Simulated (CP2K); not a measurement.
# C2H8B2 (SMILES BB(C)C) at GFN1-xTB

What is the energy difference between two shapes of C2H8B2 at GFN1-xTB? 

Program for the calculation: CP2K 2026.2.

2 further runs of the same task are left out: 2 set aside as unsound or not needed.

**1. The system as given**

The species is C2H8B2 (12 atoms), meant as a singlet with charge 0. As SMILES, `BB(C)C`. The shape is that of a GFN2-xTB optimisation.

Bond lengths: B1–B2 1.631 Å, B2–C3 1.589 Å, B2–C4 1.589 Å, B1–H5 1.173 Å, B1–H6 1.174 Å, C3–H7 1.088 Å, C3–H8 1.091 Å, C3–H9 1.088 Å, C4–H10 1.091 Å, C4–H11 1.088 Å, C4–H12 1.088 Å. Some angles: B1–B2–C3 122.6°, B1–B2–C4 122.1°, C3–B2–C4 115.3°, B2–B1–H5 122.8°, B2–B1–H6 122.8°, B2–C3–H7 114.4°, B2–C3–H8 107.6°, B2–C3–H9 113.2°, B2–C4–H10 107.6°, B2–C4–H11 113.3°.

**2. Energy and forces at GFN1-xTB**

The input, job.py:

```python
import numpy as np
from ase import Atoms
from ase.calculators.cp2k import CP2K

atoms = Atoms(['B', 'B', 'C', 'C', 'H', 'H', 'H', 'H', 'H', 'H', 'H', 'H'],
              positions=[(-1.042110, 1.455190, -0.118040),
                         (-0.094080, 0.132300, -0.007650),
                         (0.366310, -0.475550, 1.385940),
                         (0.432740, -0.639370, -1.292810),
                         (-0.611750, 2.546790, -0.123510),
                         (-2.211770, 1.393960, -0.203090),
                         (-0.305620, -0.259830, 2.213730),
                         (1.326390, -0.024900, 1.640330),
                         (0.530100, -1.550800, 1.352080),
                         (-0.301960, -1.406440, -1.540430),
                         (1.375900, -1.156230, -1.128770),
                         (0.535850, -0.015120, -2.177750)])
atoms.set_cell([13.6, 14.1, 14.4])
atoms.center()
inp = """
&FORCE_EVAL
 METHOD QUICKSTEP
 &DFT
  &QS
   METHOD XTB
   EPS_DEFAULT 1.0E-10
   &XTB
    GFN_TYPE TBLITE
    &TBLITE
     METHOD GFN1
    &END TBLITE
    CHECK_ATOMIC_CHARGES F
   &END XTB
  &END QS
  &POISSON
   PERIODIC NONE
   POISSON_SOLVER ANALYTIC
  &END POISSON
  &SCF
   SCF_GUESS ATOMIC
   EPS_SCF 1.0E-07
   MAX_SCF 150
   ADDED_MOS 2
   &DIAGONALIZATION
    ALGORITHM STANDARD
   &END DIAGONALIZATION
   &MIXING
    METHOD DIRECT_P_MIXING
    ALPHA 0.4
   &END MIXING
   &SMEAR ON
    METHOD FERMI_DIRAC
    ELECTRONIC_TEMPERATURE [K] 300
   &END SMEAR
  &END SCF
  &PRINT
   &MOMENTS
    PERIODIC F
    REFERENCE COM
    MAX_MOMENT 1
   &END MOMENTS
   &MO ON
    ENERGIES T
    OCCUPATION_NUMBERS T
    NDIGITS 6
    &EACH
     QS_SCF 0
    &END EACH
    ADD_LAST NUMERIC
   &END MO
   &HIRSHFELD OFF
   &END HIRSHFELD
  &END PRINT
 &END DFT
 &SUBSYS
 &END SUBSYS
&END FORCE_EVAL
"""
calculator = CP2K(command="cp2k.psmp -s", label="molecule", inp=inp, basis_set=None, basis_set_file=None, potential_file=None, pseudo_potential=None, xc=None, cutoff=None, max_scf=None, charge=None, uks=False,
            force_eval_method=None, print_level="LOW", poisson_solver=None, stress_tensor=False)
atoms.calc = calculator
print("E / eV:", round(atoms.get_potential_energy(), 6))
forces = atoms.get_forces()
print(np.array2string(forces, precision=5, suppress_small=True))
print("largest force / (eV/A): %.4f" % np.linalg.norm(forces, axis=1).max())
```

Launch:

```bash
$ OMP_NUM_THREADS=1 python job.py
```

The log of the run:

```text
E / eV: -308.291083
[[ 0.35109 -0.5176   0.04228]
 [-0.01357  0.01212 -0.00411]
 [-0.00413  0.04596  0.00843]
 [-0.04561  0.01991 -0.01563]
 [ 0.15087  0.37216 -0.00185]
 [-0.37745 -0.02458 -0.02334]
 [-0.10374  0.05703 -0.00138]
 [ 0.08783  0.05833 -0.01027]
 [-0.01387 -0.07035 -0.07167]
 [-0.087   -0.06249  0.01064]
 [ 0.0703  -0.00565  0.07791]
 [-0.01472  0.11518 -0.01102]]
largest force / (eV/A): 0.6269
```

molecule.out:

```text
CP2K| version string:                                       CP2K version 2026.2
 CP2K| Input file name                                              molecule.inp

 GLOBAL| Basis set file name                                           BASIS_SET
 GLOBAL| Potential file name                                           POTENTIAL
 GLOBAL| Coordinate file name                                      __STD_INPUT__
 GLOBAL| Method name                                                        CP2K
 GLOBAL| Project name                                                   molecule
 GLOBAL| Run type                                                   ENERGY_FORCE
 GLOBAL| FFT library                                                       FFTW3
 GLOBAL| Diagonalization library                                       ScaLAPACK
 GLOBAL| Global print level                                                  LOW
 GLOBAL| Total number of message passing processes                             1
 GLOBAL| Number of threads for this process                                    1
 GLOBAL| CPU model name                                                  UNKNOWN

 GENERATE|  Preliminary Number of Bonds generated:                             0
 GENERATE|  Achieved consistency in connectivity generation.

 *** WARNING in qs_kind_types.F:2330 :: Information provided in the input ***
[... 5 lines left out ...]
 *** WARNING in qs_kind_types.F:2330 :: Information provided in the input ***
[... 72 lines left out ...]
  *** SCF run converged in    10 steps ***
[... 2 lines left out ...]
  Repulsive potential energy:                                   0.17188600850618
[... 1 line left out ...]
  Self-consistent dispersion energy:                            0.00000000000000
[... 2 lines left out ...]
  Electronic entropic energy:                                  -0.00000000000000
[... 2 lines left out ...]
  Total energy:                                               -11.32948931372052
[... 2 lines left out ...]
 TB_DIPOLE| Dipole type                                             non-periodic
[... 1 line left out ...]
 TB_DIPOLE| Moment [a.u.]           0.06512769      -0.09072075       0.00716516
[... 1 line left out ...]
 TB_DIPOLE| Derivative [a.u.]       0.00000000       0.00000000       0.00000000
[... 39 lines left out ...]
 -------------------------------------------------------------------------------
```

Run time: 0.82 s. Hardware: 1 thread of Arm Neoverse V1, shared host.

**3. The distorted shape, same level**

The input, calc.py:

```python
import numpy as np
from ase import Atoms
from ase.calculators.cp2k import CP2K

atoms = Atoms(['B', 'B', 'C', 'C', 'H', 'H', 'H', 'H', 'H', 'H', 'H', 'H'],
              positions=[(-1.152330, 1.636134, -0.023119),
                         (-0.118424, -0.053013, -0.091642),
                         (0.300400, -0.493817, 1.348863),
                         (0.432282, -0.760537, -1.174080),
                         (-0.648511, 2.527796, -0.033874),
                         (-2.335247, 1.577943, -0.309111),
                         (-0.211614, -0.240680, 2.305164),
                         (1.366445, 0.132980, 1.491361),
                         (0.399532, -1.616414, 1.261497),
                         (-0.123062, -1.485388, -1.640225),
                         (1.426850, -1.190869, -0.998157),
                         (0.414827, -0.036599, -2.185449)])
atoms.set_cell([13.8, 14.1, 14.5])
atoms.center()
template = """
&FORCE_EVAL
    METHOD Quickstep
    &DFT
        &QS
            METHOD XTB
            EPS_DEFAULT 1.0E-10
            &XTB
                GFN_TYPE TBLITE
                &TBLITE
                    METHOD GFN1
                &END TBLITE
                CHECK_ATOMIC_CHARGES F
            &END XTB
        &END QS
        &POISSON
            PERIODIC NONE
            POISSON_SOLVER ANALYTIC
        &END POISSON
        &SCF
            SCF_GUESS ATOMIC
            EPS_SCF 1.0E-07
            MAX_SCF 150
            ADDED_MOS 2
            &DIAGONALIZATION
                ALGORITHM STANDARD
            &END DIAGONALIZATION
            &MIXING
                METHOD DIRECT_P_MIXING
                ALPHA 0.4
            &END MIXING
            &SMEAR ON
                METHOD FERMI_DIRAC
                ELECTRONIC_TEMPERATURE [K] 300
            &END SMEAR
        &END SCF
        &PRINT
            &MOMENTS
                PERIODIC F
                REFERENCE COM
                MAX_MOMENT 1
            &END MOMENTS
            &MO ON
                ENERGIES T
                OCCUPATION_NUMBERS T
                NDIGITS 6
                &EACH
                    QS_SCF 0
                &END EACH
                ADD_LAST NUMERIC
            &END MO
            &HIRSHFELD OFF
            &END HIRSHFELD
        &END PRINT
    &END DFT
    &SUBSYS
    &END SUBSYS
&END FORCE_EVAL
"""
cp2k = CP2K(command="cp2k.psmp -s", label="run", inp=template, basis_set=None, basis_set_file=None, potential_file=None, pseudo_potential=None, xc=None, cutoff=None, max_scf=None, charge=None, uks=False,
            force_eval_method=None, print_level="LOW", poisson_solver=None, stress_tensor=False)
atoms.calc = cp2k
e = atoms.get_potential_energy()
f = atoms.get_forces()
print(f"energy = {e:.6f} eV")
print("forces (eV/angstrom):")
for s, v in zip(atoms.get_chemical_symbols(), f):
    print(f"{s:2s} {v[0]:10.5f} {v[1]:10.5f} {v[2]:10.5f}")
```

Launch:

```bash
$ OMP_NUM_THREADS=1 python calc.py
```

The log of the run:

```text
energy = -305.593649 eV
forces (eV/angstrom):
B    -1.66950   -7.87183   -1.49759
B    -4.13656    5.79076    5.06588
C     2.33474    0.25658    1.07532
C     2.98013    1.09257   -6.43821
H     2.71869    5.13811    0.32868
H     0.48134    0.10338    0.47141
H    -0.14295   -0.10378   -1.04309
H    -2.21666   -2.10389   -0.38642
H     0.63254    1.12134    0.73419
H    -1.69156   -2.29931   -0.46266
H    -0.11192    0.25720   -0.20496
H     0.82171   -1.38111    2.35745
```

run.out:

```text
CP2K| version string:                                       CP2K version 2026.2
 CP2K| Input file name                                                   run.inp

 GLOBAL| Basis set file name                                           BASIS_SET
 GLOBAL| Potential file name                                           POTENTIAL
 GLOBAL| Coordinate file name                                      __STD_INPUT__
 GLOBAL| Method name                                                        CP2K
 GLOBAL| Project name                                                        run
 GLOBAL| Run type                                                   ENERGY_FORCE
 GLOBAL| FFT library                                                       FFTW3
 GLOBAL| Diagonalization library                                       ScaLAPACK
 GLOBAL| Global print level                                                  LOW
 GLOBAL| Total number of message passing processes                             1
 GLOBAL| Number of threads for this process                                    1
 GLOBAL| CPU model name                                                  UNKNOWN

 GENERATE|  Preliminary Number of Bonds generated:                             0
 GENERATE|  Achieved consistency in connectivity generation.

 *** WARNING in qs_kind_types.F:2330 :: Information provided in the input ***
[... 5 lines left out ...]
 *** WARNING in qs_kind_types.F:2330 :: Information provided in the input ***
[... 72 lines left out ...]
  *** SCF run converged in    10 steps ***
[... 2 lines left out ...]
  Repulsive potential energy:                                   0.18949765972615
[... 1 line left out ...]
  Self-consistent dispersion energy:                            0.00000000000000
[... 2 lines left out ...]
  Electronic entropic energy:                                  -0.00000000000000
[... 2 lines left out ...]
  Total energy:                                               -11.23036045538612
[... 2 lines left out ...]
 TB_DIPOLE| Dipole type                                             non-periodic
[... 1 line left out ...]
 TB_DIPOLE| Moment [a.u.]           0.17583154      -0.19441789      -0.18283291
[... 1 line left out ...]
 TB_DIPOLE| Derivative [a.u.]       0.00000000       0.00000000       0.00000000
[... 39 lines left out ...]
 -------------------------------------------------------------------------------
```

It took 0.84 s on 1 thread of Arm Neoverse V1, shared host.

**4. Outcome**

Level: GFN1-xTB.

| quantity | value |
| --- | --- |
| first shape: total energy | -11.32949 Eh |
| first shape: dipole moment (from atomic charges alone) | 0.28 D |
| first shape: HOMO energy | -11.51 eV |
| first shape: LUMO energy | -7.70 eV |
| first shape: HOMO–LUMO gap | 3.81 eV |
| distorted shape: total energy | -11.23036 Eh |
| distorted shape: dipole moment (from atomic charges alone) | 0.81 D |
| distorted shape: HOMO energy | -10.71 eV |
| distorted shape: LUMO energy | -7.70 eV |
| distorted shape: HOMO–LUMO gap | 3.00 eV |
| energy change with the atoms displaced | 2.697 eV |

**Reading.** With the atoms displaced the energy rises by 2.70 eV (62 kcal/mol). The first shape isn't relaxed at this level, so the change isn't measured from a minimum. The dipole (first shape) comes from point charges on the atoms alone, without atomic dipoles, so it is partial. The dipole (distorted shape) comes from point charges on the atoms alone, without atomic dipoles, so it is partial.
